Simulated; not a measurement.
# CH4BN: interaction energy of a dimer with the counterpoise correction from a Python script

How strongly do two molecules of CH4BN bind, and how much of that is basis error? Aim: the interaction energy of a dimer with the counterpoise correction, for CH4BN, run from a script.

Computed with an electronic-structure code through its Python package. Level of theory: PBE/cc-pVDZ.

**1. Starting point**

Bond lengths: B1–C2 1.552 Å, B1–N3 1.484 Å, C2–N3 1.411 Å, B1–H4 1.150 Å, C2–H5 1.125 Å, C2–H6 1.117 Å, N3–H7 1.079 Å. Angles: B1–C2–N3 59.9°, B1–C2–H5 114.9°, B1–C2–H6 117.1°, N3–C2–H5 114.0°, N3–C2–H6 113.1°, H5–C2–H6 122.0°, C2–B1–N3 55.3°, C2–B1–H4 142.7°, N3–B1–H4 151.4°, B1–N3–C2 64.8°, B1–N3–H7 107.4°, C2–N3–H7 108.6°.

The script holds or builds the structure itself.

**2. The script**

ch4bn_dimer.py

```python
"""Interaction energy of two CH4BN molecules, with the counterpoise correction."""

import dft as az

BASIS_SET = "cc-pVDZ"
XC = "pbe"

FIRST = [
    ("B", (-0.7281, -0.4665, -0.4048)),
    ("C", (0.172, 0.6325, 0.2207)),
    ("N", (0.4407, -0.73, 0.4711)),
    ("H", (-1.8053, -0.6827, -0.7435)),
    ("H", (0.8934, 1.1169, -0.4932)),
    ("H", (-0.229, 1.1719, 1.1123)),
    ("H", (1.256, -1.0422, -0.1627)),
]
SECOND = [
    ("B", (-0.9152, -3.8969, -2.0475)),
    ("C", (-1.6219, -4.3956, -0.7586)),
    ("N", (-2.2502, -4.5444, -2.0134)),
    ("H", (-0.1916, -3.095, -2.4414)),
    ("H", (-1.2137, -5.3543, -0.3354)),
    ("H", (-2.1071, -3.6242, -0.1135)),
    ("H", (-2.1237, -5.5639, -2.343)),
]

def energy(atoms, ghosts=()):
    molecule = az.Crystal.molecule()
    for symbol, xyz in atoms:
        molecule = molecule.atom(symbol, xyz)
    calc = (
        molecule.calculation()
        .basis(gaussian=BASIS_SET)
        .functional(XC)
    )
    deck = calc.input()
    if ghosts:
        deck = deck.set(az.key.basis.gaussian.ghost_atoms, [{"symbol": s, "position_ang": list(xyz)} for s, xyz in ghosts])
    return az.Session.from_dict(deck).plan().execute().report["free_energy_ev"]


def main() -> None:
    # ghost atoms carry the functions of the partner
    both = energy(FIRST + SECOND)
    alone = energy(FIRST) + energy(SECOND)
    ghosted = energy(FIRST, SECOND) + energy(SECOND, FIRST)
    print(f"dimer {both:.6f} eV")
    print(f"interaction, uncorrected   {23.060548 * (both - alone):8.3f} kcal/mol")
    print(f"interaction, counterpoise  {23.060548 * (both - ghosted):8.3f} kcal/mol")
    print(f"basis-set superposition    {23.060548 * (alone - ghosted):8.3f} kcal/mol")


if __name__ == "__main__":
    main()
```

**3. What the engine is handed**

The engine receives this input (first run):

```yaml
crystal:
  periodic: [false, false, false]
  atoms:
    - { symbol: B, position_ang: [-0.7281, -0.4665, -0.4048] }
    - { symbol: C, position_ang: [0.172, 0.6325, 0.2207] }
    - { symbol: "N", position_ang: [0.4407, -0.73, 0.4711] }
    - { symbol: H, position_ang: [-1.8053, -0.6827, -0.7435] }
    - { symbol: H, position_ang: [0.8934, 1.1169, -0.4932] }
    - { symbol: H, position_ang: [-0.229, 1.1719, 1.1123] }
    - { symbol: H, position_ang: [1.256, -1.0422, -0.1627] }
    - { symbol: B, position_ang: [-0.9152, -3.8969, -2.0475] }
    - { symbol: C, position_ang: [-1.6219, -4.3956, -0.7586] }
    - { symbol: "N", position_ang: [-2.2502, -4.5444, -2.0134] }
    - { symbol: H, position_ang: [-0.1916, -3.095, -2.4414] }
    - { symbol: H, position_ang: [-1.2137, -5.3543, -0.3354] }
    - { symbol: H, position_ang: [-2.1071, -3.6242, -0.1135] }
    - { symbol: H, position_ang: [-2.1237, -5.5639, -2.343] }
basis:
  gaussian:
    orbitals: cc-pVDZ
hamiltonian:
  xc: pbe
```

**4. Launch**

On the command line:

```
$ python ch4bn_dimer.py
```

The program printed:

```text
dimer -6524.252530 eV
interaction, uncorrected     -0.404 kcal/mol
interaction, counterpoise    -0.166 kcal/mol
basis-set superposition       0.238 kcal/mol
```

Wall time 10 s (1 thread of Arm Neoverse V2, shared host); peak memory 0.21 GiB.

**5. What changed from run to run**

The engine's inputs for some of the other runs:

Run 3, against run 1:

```diff
@@ -4,7 +3,0 @@
-    - { symbol: B, position_ang: [-0.7281, -0.4665, -0.4048] }
-    - { symbol: C, position_ang: [0.172, 0.6325, 0.2207] }
-    - { symbol: "N", position_ang: [0.4407, -0.73, 0.4711] }
-    - { symbol: H, position_ang: [-1.8053, -0.6827, -0.7435] }
-    - { symbol: H, position_ang: [0.8934, 1.1169, -0.4932] }
-    - { symbol: H, position_ang: [-0.229, 1.1719, 1.1123] }
-    - { symbol: H, position_ang: [1.256, -1.0422, -0.1627] }
```

Run 4, against run 1:

```diff
@@ -11,7 +10,0 @@
-    - { symbol: B, position_ang: [-0.9152, -3.8969, -2.0475] }
-    - { symbol: C, position_ang: [-1.6219, -4.3956, -0.7586] }
-    - { symbol: "N", position_ang: [-2.2502, -4.5444, -2.0134] }
-    - { symbol: H, position_ang: [-0.1916, -3.095, -2.4414] }
-    - { symbol: H, position_ang: [-1.2137, -5.3543, -0.3354] }
-    - { symbol: H, position_ang: [-2.1071, -3.6242, -0.1135] }
-    - { symbol: H, position_ang: [-2.1237, -5.5639, -2.343] }
@@ -20,0 +14,8 @@
+    ghost_atoms:
+      - { symbol: B, position_ang: [-0.9152, -3.8969, -2.0475] }
+      - { symbol: C, position_ang: [-1.6219, -4.3956, -0.7586] }
+      - { symbol: "N", position_ang: [-2.2502, -4.5444, -2.0134] }
+      - { symbol: H, position_ang: [-0.1916, -3.095, -2.4414] }
+      - { symbol: H, position_ang: [-1.2137, -5.3543, -0.3354] }
+      - { symbol: H, position_ang: [-2.1071, -3.6242, -0.1135] }
+      - { symbol: H, position_ang: [-2.1237, -5.5639, -2.343] }
```

Run 5, against run 1:

```diff
@@ -4,7 +3,0 @@
-    - { symbol: B, position_ang: [-0.7281, -0.4665, -0.4048] }
-    - { symbol: C, position_ang: [0.172, 0.6325, 0.2207] }
-    - { symbol: "N", position_ang: [0.4407, -0.73, 0.4711] }
-    - { symbol: H, position_ang: [-1.8053, -0.6827, -0.7435] }
-    - { symbol: H, position_ang: [0.8934, 1.1169, -0.4932] }
-    - { symbol: H, position_ang: [-0.229, 1.1719, 1.1123] }
-    - { symbol: H, position_ang: [1.256, -1.0422, -0.1627] }
@@ -20,0 +14,8 @@
+    ghost_atoms:
+      - { symbol: B, position_ang: [-0.7281, -0.4665, -0.4048] }
+      - { symbol: C, position_ang: [0.172, 0.6325, 0.2207] }
+      - { symbol: "N", position_ang: [0.4407, -0.73, 0.4711] }
+      - { symbol: H, position_ang: [-1.8053, -0.6827, -0.7435] }
+      - { symbol: H, position_ang: [0.8934, 1.1169, -0.4932] }
+      - { symbol: H, position_ang: [-0.229, 1.1719, 1.1123] }
+      - { symbol: H, position_ang: [1.256, -1.0422, -0.1627] }
```

**6. Run by run**

The 5 runs, in the order started:

| run | system | ghost atoms | energy (eV) | SCF cycles | CPU time (s) |
| --- | --- | --- | --- | --- | --- |
| 1 | C2H8B2N2 | not set | -6524.2525 | 19 | 3.3 |
| 2 | CH4BN | not set | -3262.1176 | 17 | 0.88 |
| 3 | CH4BN | not set | -3262.1175 | 17 | 0.87 |
| 4 | CH4BN | a list of 7 | -3262.1223 | 17 | 2.5 |
| 5 | CH4BN | a list of 7 | -3262.1231 | 17 | 2.4 |

Totals carry meaning only in balanced differences at one level of theory.

**7. Summary of results**

| quantity | value |
| --- | --- |
| interaction energy, uncorrected | -0.404 kcal/mol |
| interaction energy, counterpoise | -0.166 kcal/mol |
| runs compared | 5 |

**Reading.** The counterpoise correction takes away 59 % of the apparent binding. Uncorrected it is -0.404 kcal/mol, with the counterpoise correction -0.166 kcal/mol; the difference, 0.24 kcal/mol, is the superposition error. Reading the output:
- The dimer is a generated trial pose of unrelaxed monomers, not a minimum, so the figure is no binding energy, and the basis set is small.
- This level lacks the dispersion part of the attraction (electrostatics and induction are there), which can decide the sign where the interaction is weak.
